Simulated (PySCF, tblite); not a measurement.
# CH₇BN₂O₄, a complex of two parts: infrared bands, NMR shifts, interaction energy, core binding energies and electronic excitations, part 3 of 4

tblite 0.8.0 and PySCF 2.14.0. Atoms count from 0, parts from 1. Earlier steps stand in the parts before.

## Step 7: Ultraviolet spectrum: B3LYP/def2-SVP

The job: settings as JSON, then the geometry in Å.

```
{"job": {"kind": "uv", "xc": "B3LYP", "basis": "def2-SVP", "nstates": 6, "ntriplets": 2, "ip": false}, "charge": 0, "multiplicity": 1, "parts": [{"atoms": "0-6", "charge": 0, "multiplicity": 1}, {"atoms": "7-14", "charge": 0, "multiplicity": 1}]}
O     -1.375743    -0.579638    -0.647970
B     -0.155395     0.014134    -0.481335
O      0.965898    -0.668711    -0.824355
O     -0.018071     1.286300    -0.016154
H     -2.115744    -0.005011    -0.430206
H      0.774411    -1.554888    -1.128746
H     -0.879137     1.662019     0.226203
N     -1.330681     3.120794    -1.895726
C     -2.533517     2.747658    -1.396762
N     -3.623412     3.197282    -2.078308
O     -2.644031     2.049189    -0.398004
H     -0.512918     2.669214    -1.507358
H     -1.253884     3.541327    -2.804101
H     -4.518717     3.070117    -1.639283
H     -3.541572     3.923873    -2.766553
```

With the program's defaults for keys left out, this is: TDDFT B3LYP/def2-SVP, vertical, gas phase, core orbitals frozen in the response.

Output:

```text
coarse grid: 12984 points
cycle   1  E = -476.9951819903  dE =  1.369e+00  |g| = 1.360e+00  |ddm| = 4.038e+00
cycle   2  E = -476.4408541147  dE =  5.543e-01  |g| = 2.175e+00  |ddm| = 3.086e+00
cycle   3  E = -477.3077268029  dE = -8.669e-01  |g| = 4.005e-01  |ddm| = 2.319e+00
cycle   4  E = -477.3388906067  dE = -3.116e-02  |g| = 7.221e-02  |ddm| = 3.774e-01
cycle   5  E = -477.3397508643  dE = -8.603e-04  |g| = 2.235e-02  |ddm| = 6.445e-02
cycle   6  E = -477.3398549294  dE = -1.041e-04  |g| = 4.738e-03  |ddm| = 2.238e-02
cycle   7  E = -477.3398588188  dE = -3.889e-06  |g| = 1.878e-03  |ddm| = 5.002e-03
final grid: 126840 points
cycle   8  E = -477.4285794206  dE = -5.077e-05  |g| = 7.360e-03  |ddm| = 2.117e-02
cycle   9  E = -477.4285589235  dE =  2.050e-05  |g| = 1.258e-02  |ddm| = 1.453e-02
cycle  10  E = -477.4285899081  dE = -3.098e-05  |g| = 1.615e-03  |ddm| = 1.030e-02
cycle  11  E = -477.4285903870  dE = -4.789e-07  |g| = 2.229e-04  |ddm| = 1.560e-03
cycle  12  E = -477.4285903927  dE = -5.711e-09  |g| = 1.430e-04  |ddm| = 2.462e-04
cycle  13  E = -477.4285903965  dE = -3.815e-09  |g| = 2.617e-05  |ddm| = 1.080e-04
cycle  14  E = -477.4285903966  dE = -1.218e-10  |g| = 7.735e-06  |ddm| = 2.445e-05
converged SCF energy = -477.4285903966

Static polarisability (au): isotropic 48.010, principal 34.958 47.321 61.750

Singlet excitations
state   eV       nm        f      main configurations
  1   7.1553    173.3   0.00028   H->L+1 0.69, H-2->L+1 0.10, H-4->L+1 0.08
  2   7.2769    170.4   0.00005   H-1->L 0.72, H-2->L 0.20
  3   7.3971    167.6   0.00981   H->L 0.84
  4   7.6387    162.3   0.02949   H-2->L 0.54, H-1->L 0.20, H->L 0.11
  5   8.1033    153.0   0.00033   H-3->L 0.67, H-2->L 0.17
  6   8.1952    151.3   0.01014   H-4->L 0.62, H-1->L+1 0.17, H-3->L 0.10

Triplet excitations (Tamm-Dancoff, eV): 6.5423 6.8310

== part 1 alone, relaxed ==
coarse grid: 6208 points
cycle   1  E = -252.0209972453  dE =  6.512e-01  |g| = 1.099e+00  |ddm| = 2.781e+00
cycle   2  E = -251.8155088541  dE =  2.055e-01  |g| = 1.528e+00  |ddm| = 1.653e+00
cycle   3  E = -252.2412452608  dE = -4.257e-01  |g| = 5.526e-02  |ddm| = 9.913e-01
cycle   4  E = -252.2415679900  dE = -3.227e-04  |g| = 3.897e-02  |ddm| = 6.251e-02
cycle   5  E = -252.2418305050  dE = -2.625e-04  |g| = 8.933e-03  |ddm| = 2.782e-02
cycle   6  E = -252.2418453567  dE = -1.485e-05  |g| = 1.358e-03  |ddm| = 7.368e-03
cycle   7  E = -252.2418457102  dE = -3.535e-07  |g| = 3.618e-04  |ddm| = 1.361e-03
final grid: 60952 points
cycle   8  E = -252.2972464432  dE = -3.204e-05  |g| = 2.229e-03  |ddm| = 1.338e-02
cycle   9  E = -252.2972458992  dE =  5.440e-07  |g| = 2.897e-03  |ddm| = 3.141e-03
cycle  10  E = -252.2972473841  dE = -1.485e-06  |g| = 2.152e-04  |ddm| = 1.820e-03
cycle  11  E = -252.2972473899  dE = -5.818e-09  |g| = 1.383e-04  |ddm| = 2.592e-04
cycle  12  E = -252.2972473933  dE = -3.436e-09  |g| = 3.430e-05  |ddm| = 1.064e-04
cycle  13  E = -252.2972473936  dE = -2.192e-10  |g| = 5.553e-06  |ddm| = 2.916e-05
converged SCF energy = -252.2972473936

Static polarisability (au): isotropic 20.095, principal 13.369 20.765 26.150

Singlet excitations
state   eV       nm        f      main configurations
  1   7.8984    157.0   0.00038   H->L 0.68, H-1->L 0.30
  2   7.9468    156.0   0.00027   H-1->L 0.68, H->L 0.30
  3   8.4597    146.6   0.01551   H-2->L 0.98
  4   9.2734    133.7   0.01558   H->L+1 0.93
  5   9.3221    133.0   0.04197   H-3->L 0.96
  6   9.8991    125.2   0.00065   H-1->L+1 0.76, H->L+2 0.20

Triplet excitations (Tamm-Dancoff, eV): 7.5562 7.6598

== part 2 alone, relaxed ==
coarse grid: 6776 points
cycle   1  E = -224.9017907510  dE =  7.138e-01  |g| = 9.082e-01  |ddm| = 2.915e+00
cycle   2  E = -224.3065936852  dE =  5.952e-01  |g| = 1.919e+00  |ddm| = 3.728e+00
cycle   3  E = -225.0527034673  dE = -7.461e-01  |g| = 2.714e-01  |ddm| = 3.019e+00
cycle   4  E = -225.0672216341  dE = -1.452e-02  |g| = 8.508e-02  |ddm| = 2.663e-01
cycle   5  E = -225.0686381702  dE = -1.417e-03  |g| = 1.338e-02  |ddm| = 5.944e-02
cycle   6  E = -225.0686766504  dE = -3.848e-05  |g| = 3.818e-03  |ddm| = 1.405e-02
cycle   7  E = -225.0686800409  dE = -3.390e-06  |g| = 4.177e-04  |ddm| = 5.032e-03
final grid: 65888 points
cycle   8  E = -225.1028255018  dE = -1.655e-05  |g| = 5.789e-03  |ddm| = 1.455e-02
cycle   9  E = -225.1028121046  dE =  1.340e-05  |g| = 1.002e-02  |ddm| = 1.141e-02
cycle  10  E = -225.1028319756  dE = -1.987e-05  |g| = 1.527e-03  |ddm| = 8.881e-03
cycle  11  E = -225.1028324224  dE = -4.468e-07  |g| = 1.075e-04  |ddm| = 1.604e-03
cycle  12  E = -225.1028324242  dE = -1.866e-09  |g| = 6.536e-05  |ddm| = 1.517e-04
cycle  13  E = -225.1028324252  dE = -9.302e-10  |g| = 1.059e-05  |ddm| = 5.895e-05
converged SCF energy = -225.1028324252

Static polarisability (au): isotropic 25.606, principal 14.375 30.944 31.500

Singlet excitations
state   eV       nm        f      main configurations
  1   6.8490    181.0   0.01602   H->L 0.95
  2   6.8586    180.8   0.00039   H->L+1 0.80, H->L+2 0.08
  3   7.1365    173.7   0.00004   H-2->L 0.97
  4   7.1885    172.5   0.02454   H-1->L 0.96
  5   8.0876    153.3   0.01419   H->L+2 0.46, H-1->L+1 0.35, H->L+1 0.16
  6   8.2618    150.1   0.04491   H-2->L+1 0.73, H->L+3 0.18

Triplet excitations (Tamm-Dancoff, eV): 6.3208 6.5125
```

Run time: 28 s. Hardware: 1 thread of Arm Neoverse V2, shared host; peak memory 0.69 GiB.

Frontier orbitals and where they lie:

| orbital | eV | atoms |
| --- | --- | --- |
| HOMO−3 | -8.07 | O2 38 %, O0 34 %, N9 13 % |
| HOMO−2 | -7.98 | N9 36 %, O10 25 %, O0 18 % |
| HOMO−1 | -7.83 | N7 53 %, O10 17 %, N9 11 % |
| HOMO | -7.73 | O10 60 %, N7 10 %, N9 9 % |
| LUMO | 0.64 | H14 37 %, H12 27 %, H13 12 % |
| LUMO+1 | 1.13 | C8 47 %, O10 16 %, N7 10 % |
| LUMO+2 | 2.06 | H5 44 %, B1 19 %, O2 10 % |

With each of the 6 states as a Gaussian band of 0.4 eV half-width at 1/e, the curve within the window shown has maxima at 163 nm (ε 1,500) L/(mol cm). Beyond the last state computed it falls off for lack of states. The curve at chosen wavelengths:

(nm, ε (L/mol/cm)): (146, 251), (148, 379), (149, 445), (151, 579), (153, 726), (155, 902), (156, 1003), (158, 1219), (160, 1412), (161, 1482), (163, 1542), (165, 1482), (167, 1316), (168, 1206), (170, 959), (172, 714), (174, 499), (175, 409), (177, 263), (179, 161), (180, 124), (182, 71), (184, 39), (186, 20), (187, 15), (189, 7)

Ground-state properties from the same run:

| property | computed |
| --- | --- |
| dipole moment (D) | 5.93 |
| polarisability (Å³) | 7.11 |
| HOMO–LUMO gap (eV) | 8.37 |
| −ε(HOMO) (eV) | 7.73 |

What binding changes (parts relaxed alone, same level, their own basis):

| part | S1 alone (eV) | f | α alone (Å³) |
| --- | --- | --- | --- |
| 1 | 7.90 | 0.000 | 2.98 |
| 2 | 6.85 | 0.016 | 3.79 |

## Step 8: Interaction energy: PW6B95-D3(BJ)/def2-SVPD

Settings changed since step 7:

```diff
@@ -1,2 +1,2 @@
-{"job": {"kind": "uv", "xc": "B3LYP", "basis": "def2-SVP", "nstates": 6, "ntriplets": 2, "ip": false}, "charge": 0, "multiplicity": 1, "parts": [{"atoms": "0-6", "charge": 0, "multiplicity": 1}, {"atoms": "7-14", "charge": 0, "multiplicity": 1}]}
+{"job": {"kind": "inter", "xc": "PW6B95", "basis": "def2-SVPD", "disp": "d3bj"}, "charge": 0, "multiplicity": 1, "parts": [{"atoms": "0-6", "charge": 0, "multiplicity": 1}, {"atoms": "7-14", "charge": 0, "multiplicity": 1}]}
 O     -1.375743    -0.579638    -0.647970
```

Level: PW6B95-D3(BJ)/def2-SVPD interaction energy, counterpoise and uncorrected, gas phase.

Output:

```text
part 1, own basis, geometry of the cluster
coarse grid: 28136 points
cycle   1  E = -252.4090700495  dE =  6.186e-01  |g| = 1.024e+00  |ddm| = 3.231e+00
cycle   2  E = -252.2122110482  dE =  1.969e-01  |g| = 1.453e+00  |ddm| = 2.081e+00
cycle   3  E = -252.6064739290  dE = -3.943e-01  |g| = 5.150e-02  |ddm| = 1.225e+00
cycle   4  E = -252.6066845159  dE = -2.106e-04  |g| = 4.066e-02  |ddm| = 6.867e-02
cycle   5  E = -252.6069741485  dE = -2.896e-04  |g| = 6.969e-03  |ddm| = 3.385e-02
cycle   6  E = -252.6069829922  dE = -8.844e-06  |g| = 8.604e-04  |ddm| = 6.224e-03
final grid: 60952 points
cycle   7  E = -252.6069960849  dE =  5.181e-08  |g| = 1.355e-03  |ddm| = 5.903e-03
cycle   8  E = -252.6069956670  dE =  4.180e-07  |g| = 2.041e-03  |ddm| = 2.657e-03
cycle   9  E = -252.6069964311  dE = -7.642e-07  |g| = 1.404e-04  |ddm| = 1.589e-03
cycle  10  E = -252.6069964353  dE = -4.100e-09  |g| = 2.243e-05  |ddm| = 1.666e-04
cycle  11  E = -252.6069964353  dE = -8.652e-11  |g| = 5.001e-06  |ddm| = 1.962e-05
converged SCF energy = -252.6069964353

part 2, own basis, geometry of the cluster
coarse grid: 30488 points
cycle   1  E = -225.2293991294  dE =  7.262e-01  |g| = 8.707e-01  |ddm| = 3.426e+00
cycle   2  E = -224.7008592056  dE =  5.285e-01  |g| = 1.820e+00  |ddm| = 2.715e+00
cycle   3  E = -225.3778484226  dE = -6.770e-01  |g| = 2.127e-01  |ddm| = 2.137e+00
cycle   4  E = -225.3861812563  dE = -8.333e-03  |g| = 8.142e-02  |ddm| = 3.027e-01
cycle   5  E = -225.3875226670  dE = -1.341e-03  |g| = 6.330e-03  |ddm| = 9.827e-02
cycle   6  E = -225.3875301106  dE = -7.444e-06  |g| = 2.993e-03  |ddm| = 1.091e-02
final grid: 65888 points
cycle   7  E = -225.3875679316  dE =  8.739e-07  |g| = 3.754e-03  |ddm| = 7.454e-03
cycle   8  E = -225.3875646350  dE =  3.297e-06  |g| = 5.549e-03  |ddm| = 8.551e-03
cycle   9  E = -225.3875708896  dE = -6.255e-06  |g| = 1.054e-03  |ddm| = 5.235e-03
cycle  10  E = -225.3875711119  dE = -2.224e-07  |g| = 4.600e-05  |ddm| = 8.466e-04
cycle  11  E = -225.3875711123  dE = -3.926e-10  |g| = 1.608e-05  |ddm| = 5.693e-05
converged SCF energy = -225.3875711123

part 1, own basis, relaxed alone
coarse grid: 28136 points
cycle   1  E = -252.4110270874  dE =  6.276e-01  |g| = 1.026e+00  |ddm| = 3.257e+00
cycle   2  E = -252.2185642396  dE =  1.925e-01  |g| = 1.446e+00  |ddm| = 2.010e+00
cycle   3  E = -252.6078948231  dE = -3.893e-01  |g| = 4.787e-02  |ddm| = 1.173e+00
cycle   4  E = -252.6081047216  dE = -2.099e-04  |g| = 3.594e-02  |ddm| = 6.186e-02
cycle   5  E = -252.6083277285  dE = -2.230e-04  |g| = 7.183e-03  |ddm| = 3.017e-02
cycle   6  E = -252.6083371217  dE = -9.393e-06  |g| = 7.919e-04  |ddm| = 6.083e-03
final grid: 60952 points
cycle   7  E = -252.6083514223  dE =  1.220e-09  |g| = 1.124e-03  |ddm| = 3.546e-03
cycle   8  E = -252.6083511610  dE =  2.613e-07  |g| = 1.654e-03  |ddm| = 2.210e-03
cycle   9  E = -252.6083516630  dE = -5.020e-07  |g| = 1.317e-04  |ddm| = 1.273e-03
cycle  10  E = -252.6083516666  dE = -3.575e-09  |g| = 2.042e-05  |ddm| = 1.528e-04
cycle  11  E = -252.6083516667  dE = -7.100e-11  |g| = 5.203e-06  |ddm| = 1.846e-05
converged SCF energy = -252.6083516667

part 2, own basis, relaxed alone
coarse grid: 30488 points
cycle   1  E = -225.2346737121  dE =  7.150e-01  |g| = 8.617e-01  |ddm| = 3.461e+00
cycle   2  E = -224.7681116288  dE =  4.666e-01  |g| = 1.745e+00  |ddm| = 2.607e+00
cycle   3  E = -225.3786322963  dE = -6.105e-01  |g| = 2.092e-01  |ddm| = 1.859e+00
cycle   4  E = -225.3868646321  dE = -8.232e-03  |g| = 7.428e-02  |ddm| = 3.599e-01
cycle   5  E = -225.3879812032  dE = -1.117e-03  |g| = 6.768e-03  |ddm| = 1.058e-01
cycle   6  E = -225.3879900357  dE = -8.833e-06  |g| = 2.995e-03  |ddm| = 1.178e-02
final grid: 65888 points
cycle   7  E = -225.3880575054  dE =  8.554e-07  |g| = 3.733e-03  |ddm| = 7.169e-03
cycle   8  E = -225.3880542214  dE =  3.284e-06  |g| = 5.534e-03  |ddm| = 9.057e-03
cycle   9  E = -225.3880604362  dE = -6.215e-06  |g| = 1.031e-03  |ddm| = 5.540e-03
cycle  10  E = -225.3880606498  dE = -2.136e-07  |g| = 4.194e-05  |ddm| = 8.456e-04
cycle  11  E = -225.3880606501  dE = -3.214e-10  |g| = 1.594e-05  |ddm| = 5.603e-05
converged SCF energy = -225.3880606501

cluster
final grid: 126840 points
cycle   1  E = -478.0185363543  dE = -1.660e-02  |g| = 4.445e-02  |ddm| = 2.896e+00
cycle   2  E = -478.0185232874  dE =  1.307e-05  |g| = 5.513e-02  |ddm| = 2.336e-01
cycle   3  E = -478.0190876520  dE = -5.644e-04  |g| = 1.533e-02  |ddm| = 7.384e-02
cycle   4  E = -478.0191296620  dE = -4.201e-05  |g| = 3.563e-03  |ddm| = 1.777e-02
cycle   5  E = -478.0191319126  dE = -2.251e-06  |g| = 1.888e-03  |ddm| = 6.004e-03
cycle   6  E = -478.0191325782  dE = -6.655e-07  |g| = 4.209e-04  |ddm| = 2.628e-03
cycle   7  E = -478.0191326119  dE = -3.378e-08  |g| = 1.134e-04  |ddm| = 5.757e-04
cycle   8  E = -478.0191326146  dE = -2.607e-09  |g| = 2.655e-05  |ddm| = 2.515e-04
cycle   9  E = -478.0191326147  dE = -1.274e-10  |g| = 1.179e-05  |ddm| = 6.091e-05
converged SCF energy = -478.0191326147

part 1 in the basis of the cluster
final grid: 126840 points
cycle   1  E = -252.6079297160  dE = -9.297e-04  |g| = 1.845e-03  |ddm| = 1.288e+00
cycle   2  E = -252.6079311658  dE = -1.450e-06  |g| = 5.598e-04  |ddm| = 6.195e-02
cycle   3  E = -252.6079311550  dE =  1.085e-08  |g| = 5.406e-04  |ddm| = 6.040e-03
cycle   4  E = -252.6079312028  dE = -4.782e-08  |g| = 1.711e-04  |ddm| = 1.886e-03
cycle   5  E = -252.6079312171  dE = -1.426e-08  |g| = 3.189e-03  |ddm| = 1.065e-03
cycle   6  E = -252.6079312320  dE = -1.491e-08  |g| = 1.000e-02  |ddm| = 3.406e-05
cycle   7  E = -252.6079312296  dE =  2.356e-09  |g| = 1.186e-02  |ddm| = 1.356e-04
cycle   8  E = -252.6079312232  dE =  6.444e-09  |g| = 4.876e-03  |ddm| = 2.584e-04
cycle   9  E = -252.6079313008  dE = -7.762e-08  |g| = 3.166e-02  |ddm| = 4.984e-04
cycle  10  E = -252.6079312696  dE =  3.124e-08  |g| = 1.917e-02  |ddm| = 2.068e-04
cycle  11  E = -252.6079312940  dE = -2.449e-08  |g| = 3.157e-02  |ddm| = 6.568e-04
...
cycle 153  E = -252.6079312119  dE =  5.156e-11  |g| = 7.325e-05  |ddm| = 1.958e-04
cycle 154  E = -252.6079312116  dE =  2.643e-10  |g| = 7.572e-05  |ddm| = 2.132e-04
cycle 155  E = -252.6079312112  dE =  4.785e-10  |g| = 7.321e-05  |ddm| = 6.265e-04
cycle 156  E = -252.6079312102  dE =  9.483e-10  |g| = 9.142e-05  |ddm| = 5.086e-04
cycle 157  E = -252.6079312099  dE =  2.767e-10  |g| = 9.757e-05  |ddm| = 1.344e-04
cycle 158  E = -252.6079312100  dE = -1.061e-10  |g| = 9.709e-05  |ddm| = 2.065e-04
cycle 159  E = -252.6079312130  dE = -3.006e-09  |g| = 6.298e-05  |ddm| = 2.106e-03
cycle 160  E = -252.6079312155  dE = -2.438e-09  |g| = 2.182e-04  |ddm| = 8.868e-04
not converged; second-order solver
second-order solver failed: KeyError
SCF not converged, last energy = -252.6079312155

part 2 in the basis of the cluster
final grid: 126840 points
cycle   1  E = -225.3889180678  dE = -1.348e-03  |g| = 2.895e-03  |ddm| = 2.342e+00
cycle   2  E = -225.3889217252  dE = -3.657e-06  |g| = 1.587e-03  |ddm| = 1.342e-01
cycle   3  E = -225.3889219494  dE = -2.242e-07  |g| = 1.212e-03  |ddm| = 7.807e-03
cycle   4  E = -225.3889221997  dE = -2.503e-07  |g| = 4.388e-04  |ddm| = 2.177e-03
cycle   5  E = -225.3889222190  dE = -1.932e-08  |g| = 1.266e-04  |ddm| = 1.646e-03
cycle   6  E = -225.3889222258  dE = -6.805e-09  |g| = 4.525e-04  |ddm| = 9.504e-04
cycle   7  E = -225.3889222279  dE = -2.089e-09  |g| = 9.458e-04  |ddm| = 6.341e-05
cycle   8  E = -225.3889222231  dE =  4.879e-09  |g| = 1.051e-04  |ddm| = 3.292e-04
cycle   9  E = -225.3889222240  dE = -9.709e-10  |g| = 1.558e-04  |ddm| = 4.223e-04
cycle  10  E = -225.3889222242  dE = -1.695e-10  |g| = 1.717e-04  |ddm| = 7.748e-05
[... 12 cycles left out ...]
cycle  23  E = -225.3889222251  dE = -5.144e-08  |g| = 1.004e-04  |ddm| = 1.391e-02
cycle  24  E = -225.3889222242  dE =  9.387e-10  |g| = 4.630e-05  |ddm| = 6.764e-03
cycle  25  E = -225.3889222249  dE = -6.870e-10  |g| = 5.538e-05  |ddm| = 1.416e-03
cycle  26  E = -225.3889222250  dE = -1.231e-10  |g| = 6.855e-05  |ddm| = 1.747e-04
cycle  27  E = -225.3889222195  dE =  5.463e-09  |g| = 9.128e-05  |ddm| = 3.797e-03
cycle  28  E = -225.3889222226  dE = -3.103e-09  |g| = 8.709e-05  |ddm| = 2.151e-03
cycle  29  E = -225.3889222270  dE = -4.396e-09  |g| = 5.192e-04  |ddm| = 3.053e-03
cycle  30  E = -225.3889222269  dE =  1.837e-10  |g| = 3.984e-04  |ddm| = 6.442e-04
cycle  31  E = -225.3889222247  dE =  2.153e-09  |g| = 3.366e-05  |ddm| = 5.387e-04
cycle  32  E = -225.3889222252  dE = -5.085e-10  |g| = 2.107e-05  |ddm| = 1.582e-03
converged SCF energy = -225.3889222252
```

Wall time 9.7 min (1 thread of Arm Neoverse V2, shared host); peak memory 1.5 GiB.

Diagnosis: The job runs 7 SCFs, and not all converged: the worst ends at a gradient of 2.2e-04 after 160 cycles. Numbers from the part that failed are no properties of the molecule.

(Continued in part 4 of 4.)
